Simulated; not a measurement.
# HfGe: one candidate structure, part 3 of 3

Aim: relax HfGe from this start, AuCd (B19) type (Pmma, No. 51), and see where it ends.

DFT PBE, scalar-relativistic, plane waves, PAW.

### 4 Full relaxation

input.yaml

```yaml
crystal:
  lattice:
    - [3.6013130342, 0.0, 0.0]
    - [0.0, 3.6013130342, 0.0]
    - [0.0, 0.0, 2.9053389624]
  atoms:
    - { symbol: Hf, position: [0.5, 0.5, 0.0] }
    - { symbol: Ge, position: [0.0, 0.0, 0.5] }
basis:
  ecutwfc: 420
kpoints:
  mp_grid: { grid: [12, 12, 14] }
hamiltonian:
  xc: pbe
scf:
  occupations: { method: gaussian, width: 0.1 }
output:
  forces: true
  stress: true
  eigenvalues: true
relax:
  adjacent_minimum: "off"
  f_tol: 0.01
  max_steps: 80
  cell: { stress_tol: 0.05 }
```

The log of the run:

```text
Warning: RAYON_NUM_THREADS=1 ignored (pool sized by the plan → 1); use --threads N
Engine: dft, x86_64-unknown-linux-gnu
Pseudopotentials: kind: paw
Pseudopotential: Hf, paw, valence charge 26, recommended cutoff 420 eV (normal), Hf.paw
Pseudopotential: Ge, paw, valence charge 14, recommended cutoff 420 eV (normal), Ge.paw
Functional definition: PBE
  parameter kappa = 0.804
  parameter beta = 0.06672455060314922
  exchange = pbe_x(kappa = kappa, mu = beta*pi^2/3)
  correlation = pbe_c(beta = beta)
Crystal: 2 atoms, lattice volume = 37.681 Å³
Basis set: ecut = 420 eV, 737 PW (Γ), exchange–correlation on 50×50×40 points (8 copies of the dense FFT grid, shifted against one another)
Bands: 24, of which v1, the nominal top of the filled ones, is band 20 counted from 1 (19 counted from 0)
Symmetry: 16 space group operations
Space group: P4/mmm (ITA 123), of the structure as read, at distance tolerance 3.4e-5 Å
k-points: 224 of 2016
Non-local potential: Hf, projectors of the file, l = 0: 3, l = 1: 2, l = 2: 2, l = 3: 3
Non-local potential: Ge, projectors of the file, l = 0: 2, l = 1: 2, l = 2: 3, l = 3: 1
PAW form: soft (Blöchl's): semilocal exchange-correlation on the pseudo side does not see the compensation charge
PAW one-centre angular grid: Hf, 590 points (default); XC on 64 Gauss nodes
PAW one-centre angular grid: Ge, 590 points (default); XC on 64 Gauss nodes
Initial density: superposition of atomic densities (neutral atoms: chi_scale 0, normalization atom), corrected by the library's trained network
Initial wavefunctions: pseudopotential atomic-orbital guess
Functional: x = pbe(κ = 0.804, μ = 0.2195149727645171), c = pbe(β = 0.06672455060314922)
SCF iter   1: F=—  HF=-20017.093333 eV  |F-HF|=—  |Δ(HF+E_count)|=         —  Δρ=4.73e-3  dr2=9.47e-3  ethr=1.77e-3  ⟨swp⟩=4.3  Hψ=19113  notcnv=0
preconditioner: auto → Kerker (q_TF=auto, 2.756 Å⁻¹)  [metal: Δε(μ)=0.009 eV  Ē_g=19.360 eV  σ=0.100 eV  W_gap=0.05  n_scr=10 (ndim 8)  ℏωp=37.3 eV  f_vac=0.000  D(μ)=1.04/eV (n_scr^D=6)]
SCF iter   2: F=—  HF=-20017.092428 eV  |F-HF|=—  |Δ(HF+E_count)|=   9.05e-4  Δρ=2.80e-3  dr2=3.01e-3  ethr=2.37e-5  ⟨swp⟩=1.7  Hψ=7419  notcnv=0
SCF iter   3: F=—  HF=-20017.092210 eV  |F-HF|=—  |Δ(HF+E_count)|=   2.18e-4  Δρ=7.54e-4  dr2=2.34e-4  ethr=7.53e-6  ⟨swp⟩=2.0  Hψ=8297  notcnv=0
SCF iter   4: F=—  HF=-20017.092026 eV  |F-HF|=—  |Δ(HF+E_count)|=   1.84e-4  Δρ=3.50e-4  dr2=4.88e-5  ethr=5.86e-7  ⟨swp⟩=2.0  Hψ=9768  notcnv=0
SCF iter   5: F=—  HF=-20017.092055 eV  |F-HF|=—  |Δ(HF+E_count)|=   2.96e-5  Δρ=1.27e-4  dr2=6.97e-6  ethr=1.22e-7  ⟨swp⟩=2.0  Hψ=8878  notcnv=0
SCF iter   6: F=—  HF=-20017.092052 eV  |F-HF|=—  |Δ(HF+E_count)|=   3.75e-6  Δρ=3.99e-5  dr2=5.45e-7  ethr=1.74e-8  ⟨swp⟩=2.0  Hψ=9194  notcnv=0
SCF iter   7: F=-20017.092052 eV  HF=-20017.092052 eV  |F-HF|=1.25e-8  |Δ(HF+E_count)|=   6.06e-8  Δρ=1.48e-5  dr2=6.00e-8  ethr=2.50e-10  ⟨swp⟩=5.6  Hψ=24284  notcnv=0
SCF 1 converged in 7 iterations: F = -20017.092052 eV  dr2 = 6.00e-8
relax step   1: F+E_penalty+E_count = -20017.09205180 eV  Δ(F+E_penalty+E_count) = +0.000e0 eV  max|allowed force component| = 2.204e-29 eV/Å  Δτ_max = 0.0000 Å  P = -0.183 GPa  Ω = 37.681 Å³  (7 SCF iters, dr2 threshold 1.00e-7 eV, accepted)
Crystal: 2 atoms, lattice volume = 37.315 Å³
Basis set: ecut = 420 eV, 717 PW (Γ), exchange–correlation on 50×50×40 points (8 copies of the dense FFT grid, shifted against one another)
Initial density: handed on by an earlier stage of this run
Initial wavefunctions: those handed on with the density
iter 1 solved again at ethr=2.52e-5 eV; its pass at ethr=3.10e-3 eV (dr2=1.01e-2 eV) is discarded
SCF iter   1: F=—  HF=-20017.096263 eV  |F-HF|=—  |Δ(HF+E_count)|=         —  Δρ=4.50e-3  dr2=1.02e-2  ethr=2.52e-5  ⟨swp⟩=1.1  Hψ=29157  notcnv=0
preconditioner: auto → Kerker (q_TF=auto, 2.760 Å⁻¹)  [metal: Δε(μ)=0.014 eV  Ē_g=19.346 eV  σ=0.100 eV  W_gap=0.08  n_scr=18 (ndim 8)  ℏωp=37.5 eV  f_vac=0.000  D(μ)=1.13/eV (n_scr^D=6)]
SCF iter   2: F=—  HF=-20017.094130 eV  |F-HF|=—  |Δ(HF+E_count)|=   2.13e-3  Δρ=2.73e-3  dr2=3.98e-3  ethr=2.52e-5  ⟨swp⟩=1.0  Hψ=5377  notcnv=0
SCF iter   3: F=—  HF=-20017.092848 eV  |F-HF|=—  |Δ(HF+E_count)|=   1.28e-3  Δρ=4.46e-4  dr2=7.75e-5  ethr=9.94e-6  ⟨swp⟩=2.9  Hψ=9852  notcnv=0
SCF iter   4: F=—  HF=-20017.092764 eV  |F-HF|=—  |Δ(HF+E_count)|=   8.39e-5  Δρ=2.43e-4  dr2=2.11e-5  ethr=1.94e-7  ⟨swp⟩=2.0  Hψ=9869  notcnv=0
SCF iter   5: F=—  HF=-20017.092782 eV  |F-HF|=—  |Δ(HF+E_count)|=   1.81e-5  Δρ=9.40e-5  dr2=1.93e-6  ethr=5.27e-8  ⟨swp⟩=2.2  Hψ=9022  notcnv=0
SCF iter   6: F=—  HF=-20017.092782 eV  |F-HF|=—  |Δ(HF+E_count)|=   6.17e-7  Δρ=3.10e-5  dr2=2.22e-7  ethr=4.82e-9  ⟨swp⟩=2.0  Hψ=9173  notcnv=0
SCF iter   7: F=-20017.092782 eV  HF=-20017.092782 eV  |F-HF|=7.10e-9  |Δ(HF+E_count)|=   7.99e-9  Δρ=1.21e-5  dr2=3.63e-8  ethr=5.00e-10  ⟨swp⟩=5.1  Hψ=21479  notcnv=0
SCF 2 converged in 7 iterations: F = -20017.092782 eV  dr2 = 3.63e-8
relax step   2: F+E_penalty+E_count = -20017.09278180 eV  Δ(F+E_penalty+E_count) = -7.300e-4 eV  max|allowed force component| = 1.617e-29 eV/Å  Δτ_max = 0.0000 Å  P = +0.507 GPa  Ω = 37.315 Å³  energy of the carried Pulay correction = +8.711e-5 eV  (7 SCF iters, dr2 threshold 2.00e-7 eV, accepted)
Crystal: 2 atoms, lattice volume = 37.557 Å³
Basis set: ecut = 420 eV, 733 PW (Γ), exchange–correlation on 50×50×40 points (8 copies of the dense FFT grid, shifted against one another)
iter 1 solved again at ethr=5.26e-6 eV; its pass at ethr=3.10e-3 eV (dr2=2.10e-3 eV) is discarded
SCF iter   1: F=—  HF=-20017.098751 eV  |F-HF|=—  |Δ(HF+E_count)|=         —  Δρ=2.09e-3  dr2=2.15e-3  ethr=5.26e-6  ⟨swp⟩=1.6  Hψ=26562  notcnv=0
preconditioner: auto → Kerker (q_TF=auto, 2.757 Å⁻¹)  [metal: Δε(μ)=0.008 eV  Ē_g=19.353 eV  σ=0.100 eV  W_gap=0.04  n_scr=10 (ndim 8)  ℏωp=37.4 eV  f_vac=0.000  D(μ)=0.97/eV (n_scr^D=6)]
SCF iter   2: F=—  HF=-20017.098292 eV  |F-HF|=—  |Δ(HF+E_count)|=   4.58e-4  Δρ=1.28e-3  dr2=8.60e-4  ethr=5.26e-6  ⟨swp⟩=1.0  Hψ=5380  notcnv=0
SCF iter   3: F=—  HF=-20017.098018 eV  |F-HF|=—  |Δ(HF+E_count)|=   2.74e-4  Δρ=2.57e-4  dr2=2.52e-5  ethr=2.15e-6  ⟨swp⟩=2.0  Hψ=7827  notcnv=0
SCF iter   4: F=—  HF=-20017.098006 eV  |F-HF|=—  |Δ(HF+E_count)|=   1.23e-5  Δρ=1.30e-4  dr2=5.58e-6  ethr=6.31e-8  ⟨swp⟩=2.0  Hψ=9880  notcnv=0
SCF iter   5: F=—  HF=-20017.098005 eV  |F-HF|=—  |Δ(HF+E_count)|=   7.55e-7  Δρ=4.89e-5  dr2=6.53e-7  ethr=1.39e-8  ⟨swp⟩=2.0  Hψ=8918  notcnv=0
SCF iter   6: F=-20017.098005 eV  HF=-20017.098005 eV  |F-HF|=1.42e-7  |Δ(HF+E_count)|=   1.76e-7  Δρ=1.62e-5  dr2=6.71e-8  ethr=5.00e-10  ⟨swp⟩=5.4  Hψ=23622  notcnv=0
SCF 3 converged in 6 iterations: F = -20017.098005 eV  dr2 = 6.71e-8
relax step   3: F+E_penalty+E_count = -20017.09800501 eV  Δ(F+E_penalty+E_count) = -5.223e-3 eV  max|allowed force component| = 2.603e-29 eV/Å  Δτ_max = 0.0000 Å  P = -0.080 GPa  Ω = 37.557 Å³  energy of the carried Pulay correction = +2.679e-5 eV  (6 SCF iters, dr2 threshold 2.00e-7 eV, accepted)
Crystal: 2 atoms, lattice volume = 37.532 Å³
iter 1 solved again at ethr=6.98e-9 eV; its pass at ethr=3.10e-3 eV (dr2=2.79e-6 eV) is discarded
SCF iter   1: F=—  HF=-20017.097996 eV  |F-HF|=—  |Δ(HF+E_count)|=         —  Δρ=5.99e-5  dr2=2.71e-6  ethr=6.98e-9  ⟨swp⟩=2.0  Hψ=25380  notcnv=0
preconditioner: auto → Kerker (q_TF=auto, 2.757 Å⁻¹)  [metal: Δε(μ)=0.007 eV  Ē_g=19.347 eV  σ=0.100 eV  W_gap=0.04  n_scr=10 (ndim 8)  ℏωp=37.4 eV  f_vac=0.000  D(μ)=0.99/eV (n_scr^D=6)]
SCF iter   2: F=—  HF=-20017.098019 eV  |F-HF|=—  |Δ(HF+E_count)|=   2.36e-5  Δρ=3.16e-5  dr2=6.42e-7  ethr=6.78e-9  ⟨swp⟩=2.9  Hψ=8746  notcnv=0
SCF iter   3: F=—  HF=-20017.098019 eV  |F-HF|=—  |Δ(HF+E_count)|=   1.65e-7  Δρ=1.25e-5  dr2=1.01e-7  ethr=1.60e-9  ⟨swp⟩=2.0  Hψ=7785  notcnv=0
SCF iter   4: F=-20017.098019 eV  HF=-20017.098019 eV  |F-HF|=5.49e-10  |Δ(HF+E_count)|=   4.49e-8  Δρ=4.10e-6  dr2=4.15e-9  ethr=4.94e-11  ⟨swp⟩=4.9  Hψ=21271  notcnv=0
SCF 4 converged in 4 iterations: F = -20017.098019 eV  dr2 = 4.15e-9
relax step   4: F+E_penalty+E_count = -20017.09801896 eV  Δ(F+E_penalty+E_count) = -1.396e-5 eV  max|allowed force component| = 7.889e-31 eV/Å  Δτ_max = 0.0000 Å  P = -0.007 GPa  Ω = 37.532 Å³  energy of the carried Pulay correction = +3.355e-5 eV  (4 SCF iters, dr2 threshold 1.98e-8 eV, accepted)
Basis set: ecut = 420 eV, 733 PW (Γ), exchange–correlation on 48×48×40 points (8 copies of the dense FFT grid, shifted against one another)
Initial wavefunctions: pseudopotential atomic-orbital guess (no wavefunctions were taken with the density)
iter 1 solved again at ethr=6.22e-9 eV; its pass at ethr=3.10e-3 eV (dr2=2.49e-6 eV) is discarded
SCF iter   1: F=—  HF=-20017.097941 eV  |F-HF|=—  |Δ(HF+E_count)|=         —  Δρ=1.08e-5  dr2=1.03e-8  ethr=6.22e-9  ⟨swp⟩=3.5  Hψ=36485  notcnv=0
SCF iter   2: F=—  HF=-20017.097991 eV  |F-HF|=—  |Δ(HF+E_count)|=   5.01e-5  Δρ=7.84e-6  dr2=1.02e-8  ethr=2.58e-11  ⟨swp⟩=2.6  Hψ=10333  notcnv=0
SCF iter   3: F=—  HF=-20017.097991 eV  |F-HF|=—  |Δ(HF+E_count)|=   5.42e-9  Δρ=3.81e-6  dr2=2.37e-9  ethr=2.55e-11  ⟨swp⟩=2.0  Hψ=7819  notcnv=0
SCF iter   4: F=—  HF=-20017.097991 eV  |F-HF|=—  |Δ(HF+E_count)|=   1.03e-9  Δρ=5.44e-7  dr2=1.07e-10  ethr=5.93e-12  ⟨swp⟩=2.0  Hψ=9010  notcnv=0
SCF iter   5: F=—  HF=-20017.097991 eV  |F-HF|=—  |Δ(HF+E_count)|=  4.73e-11  Δρ=2.51e-7  dr2=2.62e-11  ethr=1.00e-12  ⟨swp⟩=2.4  Hψ=9050  notcnv=0
SCF iter   6: F=-20017.097991 eV  HF=-20017.097991 eV  |F-HF|=7.28e-12  |Δ(HF+E_count)|=    0.00e0  Δρ=1.33e-7  dr2=5.39e-12  ethr=1.00e-12  ⟨swp⟩=5.5  Hψ=25039  notcnv=0
SCF 5 converged in 6 iterations: F = -20017.097991 eV  dr2 = 5.39e-12
relax step   5: F+E_penalty+E_count = -20017.09799121 eV  Δ(F+E_penalty+E_count) = +2.775e-5 eV  max|allowed force component| = 1.223e-29 eV/Å  Δτ_max = 0.0000 Å  P = -0.007 GPa  Ω = 37.532 Å³  stress off target by 8.56e-3 GPa  SCF on the basis re-selected at this cell (its energy is not comparable with the rows above)  (6 SCF iters)
basis re-selected at this cell: Δ(F+E_penalty+E_count) = +2.775e-5 eV, ΔP = -0.001 GPa vs the last step (what re-selecting the basis moved, of the pressure what is left beyond the Pulay correction that the steps carried, after the strain that the cell walked since its last selection, with what the two solves' SCF thresholds leave and, on support functions, any second-order correction that the steps lacked; it is no measure of the basis error at this ecutwfc). The dense FFT grid was sized anew with the basis: this SCF ran on 24×24×20 points, the steps before it on 25×25×20, so part of this shift can come from that change (see relax.cell in the input reference). This SCF's stress stands 8.56e-3 GPa from its target on what of the cell is left free (relax.cell.stress_tol is 5.00e-2 GPa) and its largest allowed force component is 1.22e-29 eV/Å (relax.f_tol is 1.00e-2 eV/Å): within both
SCF converged after 6 iterations
Free energy (F): -20017.097991 eV
Harris-Foulkes:  -20017.097991 eV  (|F-HF|=7.28e-12)
Internal energy: -20017.093036 eV  (E = F + TS)
E sigma→0 (E₀):  -20017.095514 eV
Entropy (-TS):   -0.004955 eV (-2.478 meV/atom)
Fermi energy:    17.719794 eV
--- Per-component energies (eV) ---
  E_band       = -44.837744
  E_kinetic    = 536.574755
  E_local      = -7162.233173  (includes V_loc(G=0)·N_el)
  E_nonlocal   = -826.508834
  E_hartree    = 3313.777330
  E_xc         = -376.534196
  E_vxc        = -332.162951  (∫ρ·V_xc dr)
  E_paw        = -8946.460515  (= ΣΔE_a)
  E_vpaw       = 1111.937526  (= ΣTr[D̂ρ^β])
  E_aug_tail   = 0.000319  (compensation charges beyond the density's cutoff)
  E_ewald      = -6555.708721
  E_smearing   = -0.004955  (= −TS)
  E_closure    = -0.000000  (closes the sum)
  Σ components = -20017.097991   (vs F -20017.097991, Δ=0.00e0)
--- Forces (eV/Å), atoms counted from 1 ---
  atom   1  Hf    -0.00000000     0.00000000     0.00000000
  atom   2  Ge    -0.00000000     0.00000000     0.00000000
  max |Σ_I F_I| component: 2.60e-29 eV/Å
--- Stress (GPa, compression-positive) ---
       -0.008558       0.000000       0.000000
        0.000000      -0.008558       0.000000
        0.000000       0.000000      -0.005219
  P = ⅓ Tr σ = -0.0074 GPa (-0.074 kbar)
--- Band table (eV; the first three rows and the last of 224) ---
  k-point 0: bands = ["-44.4440", "-13.1416", "-13.1416", "-12.6055", "-6.5500", "-6.4622", "-6.4622", "-6.4330", "-6.4317", "5.5662", "5.5662", "5.5932", "5.6006", "5.6006", "5.6028", "5.6746", "6.0758", "15.8956", "15.9034", "18.2416", "18.2416", "20.0446", "22.1784", "22.1784"]
  k-point 1: bands = ["-44.4414", "-13.1372", "-13.1372", "-12.6501", "-6.5444", "-6.4638", "-6.4638", "-6.4327", "-6.4313", "5.5665", "5.5665", "5.5921", "5.6020", "5.6032", "5.6032", "5.6691", "6.1788", "15.9657", "16.0349", "18.1614", "18.1614", "20.0812", "21.4448", "22.1742"]
  k-point 2: bands = ["-44.4342", "-13.1247", "-13.1247", "-12.7733", "-6.5287", "-6.4684", "-6.4684", "-6.4319", "-6.4304", "5.5672", "5.5672", "5.5890", "5.5997", "5.6105", "5.6105", "5.6544", "6.4826", "16.1480", "16.2999", "17.9224", "17.9224", "20.1859", "20.2182", "22.2326"]
  k-point 223: bands = ["-44.3842", "-13.4114", "-13.1670", "-13.1670", "-6.4959", "-6.4959", "-6.4286", "-6.4263", "-6.3957", "5.5557", "5.5707", "5.5707", "5.5895", "5.6036", "5.6508", "5.6508", "12.1915", "13.1495", "13.4774", "13.4774", "21.1472", "21.1472", "22.3369", "22.4303"]
--- Relaxed structure (4 steps of the walk, 4 accepted, 1 SCFs on fresh bases) ---
  F+E_penalty+E_count = -20017.09799121 eV   max|allowed force component| = 1.223e-29 eV/Å   (the final SCF, on the basis selected at the relaxed cell)
  cell:  # Å, volume = 37.5324 Å³
    - [3.5724794638644046, -6.335845881011143e-34, 0.0]
    - [-6.335845881011143e-34, 3.5724794638644046, 0.0]
    - [0.0, 0.0, 2.940805626396256]
  atoms:
    - { symbol: Hf, position: [0.49999999999999994, 0.49999999999999994, 0.0] }
    - { symbol: Ge, position: [-4.0213361806099286e-36, -2.6112572601363174e-38, 0.49999999999999994] }
```

Wall time 62 s (1 thread of an x86-64 CPU, shared host); peak memory 0.53 GiB.

Relaxation path:

```
step  E - E(step 1) (eV/cell)  largest force component (eV/Å)  pressure (GPa)  volume (Å³)
   1                   0.0000                          0.0000           -0.18        37.68
   2                  -0.0007                          0.0000            0.51        37.31
   3                  -0.0060                          0.0000           -0.08        37.56
   4                  -0.0060                          0.0000           -0.01        37.53
   5                  -0.0059                          0.0000           -0.01        37.53
```

Step 1 is the start. Step 5 repeats the geometry before it on a plane-wave basis chosen anew for that cell, so its energy need not be comparable with the rows above.

|  | before | after | change |
| --- | --- | --- | --- |
| a (Å) | 3.601 | 3.572 | -0.8 % |
| b (Å) | 3.601 | 3.572 | -0.8 % |
| c (Å) | 2.905 | 2.941 | +1.2 % |
| volume (Å³/atom) | 18.84 | 18.77 | -0.4 % |
| shortest distance (Å) | 2.905 | 2.923 | +0.6 % |
| space group (0.01 Å) | P4/mmm | P4/mmm | same |

Forces and stress were held to the start's 16 operations: a distortion of lower symmetry was not tested.

### 5 Results

The summary covers parts 1 to 3. Changes of volume or cell count from the first structure of part 1.

Formation energies count from the elements, computed with the same settings in runs not shown here.

```
                          quantity                                                                      value
                              cell  a = 3.572 Å, b = 3.572 Å, c = 2.941 Å, α = 90.00°, β = 90.00°, γ = 90.00°
                       space group                                                           P4/mmm (No. 123)
                            volume                                                              18.77 Å³/atom
                   gap on the mesh                                                               none (metal)
formation energy from the elements                                                             -0.377 eV/atom
```

The structure ended in another space group than at the start: Pmma to P4/mmm. With -0.38 eV/atom it lies under the elements, which doesn't yet make it stable against other compounds of them. The runs treat Hf without spin-orbit coupling.
